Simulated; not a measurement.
# LaCu2 (P6/mmm): melt, quench and glass, part 2 of 4

What does a liquid and a glass of the formula of LaCu2 (P6/mmm) look like? Random packing, a short run at 2400 K, a quench and a relaxation.

DFT PBE, scalar-relativistic, plane waves, PAW. Earlier steps stand in the parts before.

## Step 7: Positions and forces

Extended XYZ, with forces in eV/Å:

```xyz
24
Lattice="8.168 0.000 0.000 0.000 8.168 0.000 0.000 0.000 8.168" Properties=species:S:1:pos:R:3:forces:R:3 pbc="T T T" time_fs=180.0 T=2801 dE=2.9036
Cu    7.105    7.266    1.922    0.455    0.290    1.153
Cu    1.516    5.033    4.941   -0.348    0.747   -0.754
Cu    0.530    5.241    2.623   -0.277   -0.758    0.364
Cu    6.402    0.514    4.440   -0.164    0.856   -0.697
Cu    3.246    4.877    1.525   -2.655   -0.327    0.713
Cu    5.570   -0.541    0.212    0.350    1.163   -0.481
Cu    3.546    7.353    2.455    0.422    0.657    0.086
Cu    7.730    3.430    5.084   -0.080    0.247   -0.033
Cu    5.823    1.729    2.165    1.040   -1.070   -0.533
Cu    1.461    7.017    1.352    0.332    0.571    0.013
Cu    6.399    3.926    2.959    0.443    0.672   -0.355
Cu    7.375    6.677    4.921    0.606   -0.945   -0.574
Cu    3.250    8.101    8.282   -0.951   -0.079    1.344
Cu    5.188    5.802    1.502    1.749    0.509    1.803
Cu    2.109    7.373    6.395   -1.792   -0.942   -0.953
Cu    1.495    7.552    3.827    0.065   -0.406    0.800
La    2.371    3.763    7.125   -0.560    0.424    1.200
La    0.091    0.902    6.837   -0.621    1.428    0.052
La    4.385    6.844    5.691    1.601   -1.658   -1.074
La    5.360    4.247    7.697    0.323   -1.557   -1.384
La    0.606    1.756    2.429   -0.357    0.669    0.413
La    3.677    2.593    3.260   -0.392   -0.448    0.264
La   -0.163    5.838    7.653   -0.134   -0.507   -0.504
La    4.090    1.619    6.490    0.945    0.464   -0.861
24
Lattice="8.168 0.000 0.000 0.000 8.168 0.000 0.000 0.000 8.168" Properties=species:S:1:pos:R:3:forces:R:3 pbc="T T T" time_fs=360.0 T=3034 dE=3.5401
Cu    7.098    6.967    1.998    0.587   -0.123    1.557
Cu    1.490    5.289    5.201   -0.018   -0.680   -0.400
Cu    0.299    4.886    2.989    0.554    0.202   -0.100
Cu    5.884    1.670    4.448    0.968   -0.182   -1.459
Cu    3.062    5.344    1.905   -1.222   -0.105   -0.702
Cu    6.090   -0.868    0.044   -1.095    0.529   -0.399
Cu    3.403    7.752    2.922    0.205    0.027   -0.089
Cu    8.022    2.874    4.517    0.740    0.401    0.614
Cu    5.851    0.934    1.832   -0.776    0.079    0.072
Cu    1.293    7.171    1.716    0.559   -0.591    0.603
Cu    6.326    3.797    3.094   -0.487   -0.235   -0.194
Cu    6.985    6.314    4.581    0.927   -0.251   -0.900
Cu    3.097    7.713    8.459    0.405   -0.151    0.483
Cu    5.155    5.823    2.633    0.461    0.319    0.092
Cu    1.948    7.412    6.343    0.954   -0.248    0.880
Cu    0.941    7.482    4.393   -0.289    0.658   -1.855
La    2.651    3.329    7.128   -0.797    1.086    0.469
La    0.348    1.370    7.103   -0.856   -1.018   -0.994
La    4.677    6.419    5.700   -1.873   -0.475    0.132
La    5.548    3.944    7.909    0.463    0.218    0.462
La    0.424    1.690    1.941   -1.257    0.242    1.208
La    2.956    2.672    3.287    1.101    0.508    0.213
La   -0.041    5.573    7.763    1.571    0.094   -0.724
La    4.584    1.308    6.595   -0.827   -0.305    1.031
24
Lattice="8.168 0.000 0.000 0.000 8.168 0.000 0.000 0.000 8.168" Properties=species:S:1:pos:R:3:forces:R:3 pbc="T T T" time_fs=540.0 T=1916 dE=4.4463
Cu    7.577    7.078    1.592   -1.310   -0.406   -0.293
Cu    1.454    5.101    4.853    0.799   -0.862   -0.346
Cu   -0.009    5.178    3.155    0.541    0.751   -0.440
Cu    6.243    1.642    4.234    0.047   -0.031    0.123
Cu    3.452    4.741    1.017    0.210    0.719    0.533
Cu    5.883   -1.030   -0.557    0.943    0.140    2.591
Cu    3.602    7.742    2.756    0.626    0.248    0.082
Cu    8.528    2.563    4.570   -0.065    0.924    0.132
Cu    5.485    1.142    1.962    0.358   -0.377   -0.386
Cu    1.726    6.603    1.917    0.617   -0.933   -1.093
Cu    6.467    3.813    2.892   -1.386   -1.199    0.010
Cu    7.060    7.249    4.712    0.761    0.782    0.677
Cu    2.925    8.044    8.154   -0.874   -1.349    1.771
Cu    5.880    6.249    3.166   -1.082   -0.717   -1.508
Cu    1.990    7.118    5.927    1.141    0.770    0.348
Cu    1.239    7.733    3.911   -0.087   -0.213    0.271
La    2.650    3.260    7.109   -0.497    0.288    0.489
La    0.159    0.700    6.927   -0.401    1.453   -0.368
La    4.468    6.195    5.802   -0.443   -1.738   -1.747
La    6.008    3.616    7.391   -1.184    0.377    0.195
La    0.639    1.242    1.986   -0.499    1.587   -0.559
La    3.286    2.675    3.347    0.514    0.214   -0.240
La    0.195    5.709    7.206    0.114   -0.836    1.042
La    4.464    1.145    6.743    1.155    0.410   -1.285
24
Lattice="8.168 0.000 0.000 0.000 8.168 0.000 0.000 0.000 8.168" Properties=species:S:1:pos:R:3:forces:R:3 pbc="T T T" time_fs=720.0 T=2460 dE=4.2293
Cu    7.471    7.019    2.189   -0.789    0.126   -0.716
Cu    1.191    4.452    5.101    0.609    0.520   -0.113
Cu   -0.075    4.990    3.196   -0.289   -0.650    0.063
Cu    5.982    1.589    4.343    0.094   -0.512   -0.235
Cu    3.517    4.868    1.454    1.357    0.043   -0.486
Cu    6.139   -1.100    0.250   -0.262    0.189   -0.200
Cu    3.118    7.181    3.036    2.698    1.933    1.153
Cu    8.204    2.553    4.478   -0.399    0.196   -0.647
Cu    6.172    1.013    2.017   -0.634   -0.330   -0.451
Cu    1.694    6.021    2.076   -1.793   -1.083   -1.720
Cu    6.160    3.667    3.331   -0.410   -0.023   -0.248
Cu    7.014    7.677    5.067   -0.897   -1.484   -1.285
Cu    2.946    8.009    8.695    0.085   -0.596   -0.352
Cu    5.505    5.945    3.190   -0.066    0.147   -0.549
Cu    2.233    7.908    6.095   -0.254    0.691   -0.442
Cu    0.858    7.294    3.826    0.708    0.496    1.913
La    2.368    3.089    7.311    0.229    0.330    0.500
La   -0.331    1.088    6.770    1.582   -0.091    1.280
La    4.339    6.231    5.873   -0.252   -0.423    0.082
La    6.295    4.221    7.409   -0.604   -0.414    0.324
La    0.765    1.315    1.711   -0.621    0.421    0.893
La    3.127    2.849    3.476    0.497   -0.104   -0.230
La    0.649    5.641    7.487    0.552    1.405    0.676
La    4.797    1.497    6.792   -1.141   -0.788    0.790
```

## Step 8: The quench, with velocities drawn anew

input.yaml

```yaml
crystal:
  lattice:
    - [8.1681085875, 0.0, 0.0]
    - [0.0, 8.1681085875, 0.0]
    - [0.0, 0.0, 8.1681085875]
  atoms:
    - { symbol: Cu, position: [0.9146503065, 0.8592808572, 0.2680528361] }
    - { symbol: Cu, position: [0.1458312204, 0.545022282, 0.6245005355] }
    - { symbol: Cu, position: [0.9907804048, 0.6109445663, 0.3912786166] }
    - { symbol: Cu, position: [0.7324038092, 0.1945553661, 0.5316526179] }
    - { symbol: Cu, position: [0.430623135, 0.5959309334, 0.1780606664] }
    - { symbol: Cu, position: [0.7515772451, 0.8652818951, 0.0306643251] }
    - { symbol: Cu, position: [0.3817679518, 0.8791553714, 0.371655424] }
    - { symbol: Cu, position: [0.0043968524, 0.3125834881, 0.5482504607] }
    - { symbol: Cu, position: [0.7556285177, 0.1240159297, 0.2469107944] }
    - { symbol: Cu, position: [0.2073734394, 0.7371599369, 0.2541264988] }
    - { symbol: Cu, position: [0.7540916866, 0.4489962552, 0.4078613197] }
    - { symbol: Cu, position: [0.8587133266, 0.9398357027, 0.6203345723] }
    - { symbol: Cu, position: [0.36068937, 0.9804769884, 0.0644564441] }
    - { symbol: Cu, position: [0.6739789547, 0.7278731605, 0.3905099056] }
    - { symbol: Cu, position: [0.2734369204, 0.9681164217, 0.7462347534] }
    - { symbol: Cu, position: [0.1050087647, 0.8929486637, 0.4684173658] }
    - { symbol: La, position: [0.2898742007, 0.3781754689, 0.8951249999] }
    - { symbol: La, position: [0.9595189431, 0.1331710843, 0.8288300593] }
    - { symbol: La, position: [0.5312294463, 0.7628653291, 0.7189659326] }
    - { symbol: La, position: [0.7706236432, 0.5167494704, 0.9070087278] }
    - { symbol: La, position: [0.0936052412, 0.1609658091, 0.2095111509] }
    - { symbol: La, position: [0.382873706, 0.3488319219, 0.4255610776] }
    - { symbol: La, position: [0.0795154491, 0.6906647946, 0.9166712043] }
    - { symbol: La, position: [0.5872349096, 0.1832318715, 0.8314962987] }
basis:
  ecutwfc: 420
kpoints:
  mp_grid: { grid: [1, 1, 1] }
hamiltonian:
  xc: pbe
scf:
  occupations: { method: gaussian, width: 0.1 }
  convergence: { dr2_threshold: 1.0e-06 }
output:
  forces: true
  stress: true
  eigenvalues: true
md:
  timestep: 3.0
  n_steps: 240
  ensemble: nvt_langevin
  friction: 0.04
  temperature: 2400
  initial_velocities: maxwell_boltzmann
  seed: 536298
  temperature_schedule: [{ n_steps: 240, end_temperature: 300 }]
```

Started as:

```console
> dft run input.yaml --threads 8 --pin off --max-ram 14336MiB --backend cpu --events-out ev --progress --plain --runs-dir out
```

What it wrote, cut to the lines that bear on the results:

```text
Warning: md: disabling space-group detection — thermal motion breaks the input geometry's symmetry, so no spatial operation reduces the k-mesh or symmetrises the density; time reversal is kept, so that k and −k are solved as one point where they differ and the mesh holds both, and exact [...]
Warning: scf.convergence.dr2_threshold = 1e-6 eV is looser than this run's default, which is 1e-7 eV or tighter. The error in the forces grows as the threshold's square root, so leave the key out unless less accurate forces are enough
Warning: output.stress: scf.convergence.dr2_threshold = 1e-6 eV is looser than the 2.4e-9 eV advised for a printed stress (1e-10 eV for each atom of the cell: 24). What an SCF threshold leaves in a stress goes as its square root, and in the free energy as the threshold itself, and one [...]
Warning: RAYON_NUM_THREADS=8 ignored (pool sized by the plan → 8); use --threads N
[...]
md step     0: t =     0.00 fs  T =  2300.0 K (target 2400.0 K)  F+E_penalty+E_count = -155995.89103214 eV  E_kin = 7.135152 eV  P_inst = 1.1095 GPa  (11 SCF iters)
[...]
md step    10: t =    30.00 fs  T =  2149.6 K (target 2316.9 K)  F+E_penalty+E_count = -155995.25627579 eV  E_kin = 6.668451 eV  P_inst = 1.2869 GPa  (8 SCF iters)
[...]
md step    20: t =    60.00 fs  T =  2014.9 K (target 2229.4 K)  F+E_penalty+E_count = -155995.63195517 eV  E_kin = 6.250565 eV  P_inst = 0.3977 GPa  (8 SCF iters)
[...]
md step    30: t =    90.00 fs  T =  2933.0 K (target 2141.9 K)  F+E_penalty+E_count = -155994.99556239 eV  E_kin = 9.098775 eV  P_inst = 1.0681 GPa  (9 SCF iters)
[...]
md step    40: t =   120.00 fs  T =  2068.6 K (target 2054.4 K)  F+E_penalty+E_count = -155993.85086237 eV  E_kin = 6.417429 eV  P_inst = 1.5045 GPa  (9 SCF iters)
md step    41: t =   123.00 fs  T =  2169.8 K (target 2045.6 K)  F+E_penalty+E_count = -155993.78709134 eV  E_kin = 6.731099 eV  P_inst = 1.5790 GPa  (7 SCF iters)
```

## Step 9: The log goes on: quench, thermostat set-point from 2400 to 300 K

The log, continued, cut to the lines that bear on the results:

```text
md step    42: t =   126.00 fs  T =  1718.3 K (target 2036.9 K)  F+E_penalty+E_count = -155993.79206472 eV  E_kin = 5.330500 eV  P_inst = 1.2786 GPa  (7 SCF iters)
[...]
md step    72: t =   216.00 fs  T =  1699.8 K (target 1774.4 K)  F+E_penalty+E_count = -155994.66679344 eV  E_kin = 5.273240 eV  P_inst = 2.1251 GPa  (8 SCF iters)
[...]
md step   132: t =   396.00 fs  T =  1170.3 K (target 1249.4 K)  F+E_penalty+E_count = -155997.18357252 eV  E_kin = 3.630664 eV  P_inst = -1.5750 GPa  (8 SCF iters)
[...]
md step   162: t =   486.00 fs  T =  1016.5 K (target 986.9 K)  F+E_penalty+E_count = -155998.27858977 eV  E_kin = 3.153527 eV  P_inst = -2.3715 GPa  (8 SCF iters)
md step   163: t =   489.00 fs  T =   937.9 K (target 978.1 K)  F+E_penalty+E_count = -155998.25377874 eV  E_kin = 2.909624 eV  P_inst = -2.3862 GPa  (9 SCF iters)
```

## Step 10: The output, continued: quench, thermostat set-point from 2400 to 300 K

The log, continued, cut to the lines that bear on the results:

```text
md step   164: t =   492.00 fs  T =   843.1 K (target 969.4 K)  F+E_penalty+E_count = -155998.24220271 eV  E_kin = 2.615620 eV  P_inst = -2.4182 GPa  (9 SCF iters)
[...]
md step   183: t =   549.00 fs  T =   737.5 K (target 803.1 K)  F+E_penalty+E_count = -155998.33930239 eV  E_kin = 2.287907 eV  P_inst = -1.9830 GPa  (8 SCF iters)
[...]
  atom   7  Cu     0.57637577     0.80619058     0.83876599
  atom   8  Cu     0.33934307    -0.60089784     0.38444901
[...]
--- Stress (GPa, compression-positive) ---
       -2.166729       2.900543      -0.125098
        2.900543      -3.746900       0.341012
       -0.125098       0.341012      -5.438721
  P = ⅓ Tr σ = -3.7841 GPa (-37.841 kbar)
--- Band table (eV) ---
[...]
--- MD trajectory: 240 steps, t = 0.0 → 720.0 fs ---
  final state: T = 402.7 K   F+E_penalty+E_count = -156000.95573096 eV   E_kin = 1.249132 eV
```

Wall time 12 min (8 threads of Arm Neoverse V1, shared host); peak memory 0.85 GiB.

## Step 11: The trajectory

One step in 10; energies are changes from step 0; msd is the mean square displacement from the start, the centre of mass held:

```csv
time (fs),T (K),potential energy change (meV/atom),pressure (GPa),msd Cu (Å²),msd La (Å²)
0.0,2300,0.0,1.1,0.000,0.000
30.0,2150,26.4,1.3,0.054,0.021
60.0,2015,10.8,0.4,0.124,0.041
90.0,2933,37.3,1.1,0.210,0.122
120.0,2069,85.0,1.5,0.301,0.191
150.0,1851,89.3,1.4,0.302,0.210
180.0,1818,48.9,1.3,0.269,0.192
210.0,1626,48.1,1.9,0.298,0.202
240.0,1717,96.2,3.0,0.315,0.178
270.0,1709,33.7,1.5,0.336,0.166
300.0,1712,-7.3,0.4,0.342,0.152
330.0,1093,-43.9,-1.2,0.340,0.173
360.0,1315,-39.2,-1.1,0.321,0.206
390.0,941,-49.3,-1.6,0.353,0.223
420.0,983,-58.7,-2.0,0.424,0.223
450.0,1008,-80.7,-2.2,0.480,0.250
480.0,1209,-101.4,-2.3,0.510,0.276
510.0,940,-92.8,-2.1,0.567,0.287
540.0,743,-99.7,-2.1,0.621,0.279
570.0,696,-122.6,-2.1,0.604,0.280
600.0,655,-150.0,-2.7,0.539,0.250
630.0,721,-169.3,-3.1,0.517,0.265
660.0,609,-184.0,-3.1,0.491,0.263
690.0,471,-196.9,-3.3,0.503,0.283
720.0,403,-211.0,-3.5,0.494,0.286
```

time (fs), T (K) and a bar:
```
      0.0       2300 ########################
     30.0       2150 ######################
     63.0       1912 ###################
     93.0       2750 ##############################
    126.0       1718 #################
    156.0       1484 ##############
    189.0       2129 ######################
    219.0       1460 ##############
    249.0       1897 ###################
    282.0       2160 ######################
    312.0       1450 #############
    345.0       1322 ############
    375.0       1116 #########
    408.0       1131 #########
    438.0       1358 ############
    471.0       1222 ##########
    501.0        995 ########
    531.0       1010 ########
    564.0        913 #######
    594.0        653 ###
    627.0        693 ####
    657.0        645 ###
    690.0        471 #
    720.0        403
```

Pair distribution over the second half of the run:

```csv
r (Å),g Cu–Cu,g Cu–La,g La–La
0.68,0.00,0.00,0.00
0.84,0.00,0.00,0.00
1.00,0.00,0.00,0.00
1.16,0.00,0.00,0.00
1.32,0.00,0.00,0.00
1.48,0.00,0.00,0.00
1.64,0.00,0.00,0.00
1.80,0.00,0.00,0.00
1.96,0.00,0.00,0.00
2.12,0.12,0.00,0.00
2.28,1.43,0.00,0.00
2.44,3.46,0.01,0.00
2.60,2.89,0.19,0.04
2.76,1.83,1.00,0.58
2.92,1.44,2.22,0.89
3.08,1.21,2.41,1.58
3.24,1.13,1.87,2.21
3.40,0.98,1.56,3.40
3.56,1.03,1.47,2.07
3.72,0.81,0.92,1.46
3.88,0.58,0.66,1.23
4.04,0.64,0.52,0.71
```

First peaks of g(r) (not always the tallest), and, where a minimum follows, the mean number of second-named atoms round a first-named one up to the next minimum:

```
 pair  peak (Å)  height  minimum (Å)  neighbours
Cu–Cu      2.44     3.5            -           -
Cu–La      3.00     2.4            -           -
La–La      3.40     3.4            -           -
```

## Step 12: Frames from the trajectory

Positions (Å) and forces (eV/Å):

```xyz
24
Lattice="8.168 0.000 0.000 0.000 8.168 0.000 0.000 0.000 8.168" Properties=species:S:1:pos:R:3:forces:R:3 pbc="T T T" time_fs=180.0 T=1818 dE=1.1726
Cu    6.968    7.079    2.303    0.943   -1.061    0.918
Cu    1.427    4.856    4.502    0.432   -1.150    1.032
Cu    8.145    4.976    2.720   -0.582   -0.394   -0.443
Cu    6.077    1.164    4.568    0.508    0.437   -1.721
Cu    3.204    4.771    1.389    0.368    0.946   -0.657
Cu    5.667    7.352    0.425   -0.385   -0.456   -0.486
Cu    3.405    7.612    3.052    0.271   -0.025   -0.070
Cu   -0.070    2.809    4.443    0.551    0.362   -0.315
Cu    6.279    1.024    1.899   -0.837    1.369    0.144
Cu    1.695    6.620    1.489    0.239   -0.379    0.539
Cu    6.116    3.383    3.273    1.103    0.369   -0.318
Cu    7.145    7.232    4.921   -0.473   -0.607    0.107
Cu    3.165    8.134    0.198   -0.438   -0.708    1.225
Cu    5.375    5.698    4.016    0.657   -0.128   -0.930
Cu    1.998    8.135    6.021    0.386   -0.171   -0.985
Cu    1.065    6.998    3.884    0.363    1.139   -0.127
La    2.686    3.240    7.277   -0.970   -0.140   -0.167
La    8.123    1.268    6.679   -0.042   -1.251    0.770
La    3.852    6.277    6.274    0.843   -0.948    0.230
La    6.463    3.731    6.983   -1.605    1.505   -0.010
La    0.966    1.129    1.634   -0.996    1.126    1.139
La    3.544    3.126    3.404   -1.089   -1.160    0.653
La    0.462    5.471    7.448    0.335    1.781   -0.164
La    4.643    1.264    6.752    0.418   -0.454   -0.364
24
Lattice="8.168 0.000 0.000 0.000 8.168 0.000 0.000 0.000 8.168" Properties=species:S:1:pos:R:3:forces:R:3 pbc="T T T" time_fs=360.0 T=1315 dE=-0.9403
Cu    6.886    7.209    2.007    0.182   -0.183    0.106
Cu    1.415    4.699    4.935   -0.496    0.814    0.803
Cu    8.488    4.785    2.864   -0.751   -0.225   -0.209
Cu    6.208    1.247    4.586    0.477    0.176   -0.898
Cu    3.602    4.934    1.372    0.359    0.373   -0.524
Cu    5.701    7.275   -0.138    0.959   -1.513    0.688
Cu    3.294    7.668    3.051    0.676    0.464    0.501
Cu    0.381    2.719    4.346   -0.949   -0.553    0.012
Cu    5.949    1.452    1.875   -0.254   -0.042    0.278
Cu    1.745    6.431    1.894    0.106    0.041    0.006
Cu    6.113    3.903    3.746    0.982   -2.186    0.218
Cu    6.727    6.714    5.251    0.154    0.656    0.524
Cu    3.360    7.898    0.389   -1.128   -0.830    1.070
Cu    5.469    5.925    3.493   -1.150    1.567   -0.898
Cu    2.172    8.544    5.301    1.318   -0.331   -1.092
Cu    0.502    7.538    3.864   -0.014   -0.686    0.194
La    2.517    2.916    7.303   -0.599    1.225    0.710
La    8.384    1.133    6.720   -1.203   -1.131    0.484
La    3.743    5.823    6.119    0.801    1.345    0.297
La    6.270    4.071    6.909   -0.277    0.091   -0.232
La    0.671    1.253    1.802   -0.230    0.660    0.337
La    3.243    3.022    3.533    0.668   -0.702   -0.580
La    0.379    5.769    7.792    0.374    0.562   -0.726
La    4.894    1.306    7.147   -0.004    0.408   -1.069
24
Lattice="8.168 0.000 0.000 0.000 8.168 0.000 0.000 0.000 8.168" Properties=species:S:1:pos:R:3:forces:R:3 pbc="T T T" time_fs=540.0 T=743 dE=-2.3938
Cu    7.296    7.027    1.715   -0.603   -0.134    0.803
Cu    1.091    4.510    5.225   -0.129    0.119    0.599
Cu    8.631    4.675    3.026   -0.752   -0.367   -0.511
Cu    6.334    1.386    4.423   -0.121   -0.158   -0.663
Cu    4.195    5.238    1.128   -0.908   -0.763    0.760
Cu    5.351    6.674   -0.061    1.708    1.182   -0.241
Cu    3.723    7.869    2.924    0.142   -0.281   -0.423
Cu    0.325    2.481    4.307   -0.172    0.108    0.356
Cu    5.396    0.616    1.401    0.433   -0.336    0.646
Cu    1.758    6.471    2.267    0.470    0.090    0.184
Cu    6.061    3.968    3.577    0.407   -0.415    0.182
Cu    6.893    6.664    5.894   -0.950    0.233   -0.987
Cu    2.920    7.623    0.520    0.422    0.462   -0.043
Cu    5.421    6.272    3.707    0.475    0.271   -0.137
Cu    2.787    8.676    4.882   -0.828    0.109    0.386
Cu    0.434    7.427    4.130   -0.290   -0.330    0.042
La    2.606    2.971    7.372   -0.441    0.295    0.039
La    8.407    0.713    6.692    0.644    0.404    0.567
La    3.531    5.854    6.100    0.854    0.825   -0.705
La    6.323    3.994    6.900   -0.211   -0.333   -0.069
La    0.796    1.309    1.904   -1.013    0.222   -0.485
La    3.372    2.809    2.907    0.532    0.391    1.001
La    0.541    5.761    7.872    0.489   -0.360   -0.234
La    4.871    1.257    6.923   -0.159   -1.233   -1.067
24
Lattice="8.168 0.000 0.000 0.000 8.168 0.000 0.000 0.000 8.168" Properties=species:S:1:pos:R:3:forces:R:3 pbc="T T T" time_fs=720.0 T=403 dE=-5.0647
Cu    7.404    6.994    2.148    0.046    0.234   -0.340
Cu    1.274    4.836    5.072    0.089    0.179   -0.041
Cu    8.242    4.802    2.908    0.078   -0.221    0.141
Cu    6.513    1.055    3.805   -0.337   -0.292    0.464
Cu    4.163    5.325    1.109   -0.130    0.074    0.244
Cu    5.911    6.844    0.130    0.287   -0.302    0.164
Cu    3.505    7.682    2.855    0.576    0.806    0.839
Cu    0.158    2.851    4.577    0.339   -0.601    0.384
Cu    5.507    0.564    1.542   -0.044   -0.029    0.366
Cu    1.842    6.262    2.070   -0.010   -0.388    0.346
Cu    6.265    3.719    3.787   -0.693    0.182   -0.182
Cu    6.533    6.822    5.279   -0.132   -0.108    0.230
Cu    2.786    8.001    0.628    0.246    0.355   -0.465
Cu    5.469    6.174    3.178   -0.301   -0.513    0.061
Cu    2.345    8.958    4.816    0.047   -0.462   -0.161
Cu    0.486    7.180    4.259    0.654   -0.060   -0.097
La    2.626    3.084    7.433   -0.252   -0.613    0.176
La    8.437    0.738    6.747   -0.232    0.262    0.198
La    3.827    5.949    6.380    0.183    0.548   -0.720
La    6.344    3.826    6.861    0.298    0.724    0.482
La    0.571    1.530    2.108   -0.314    0.247   -0.557
La    3.249    2.978    3.207    0.618    0.306    0.030
La    0.608    5.732    7.810   -0.602    0.044   -0.834
La    4.807    0.996    6.668   -0.415   -0.372   -0.728
```

[end of part 2 of 4]
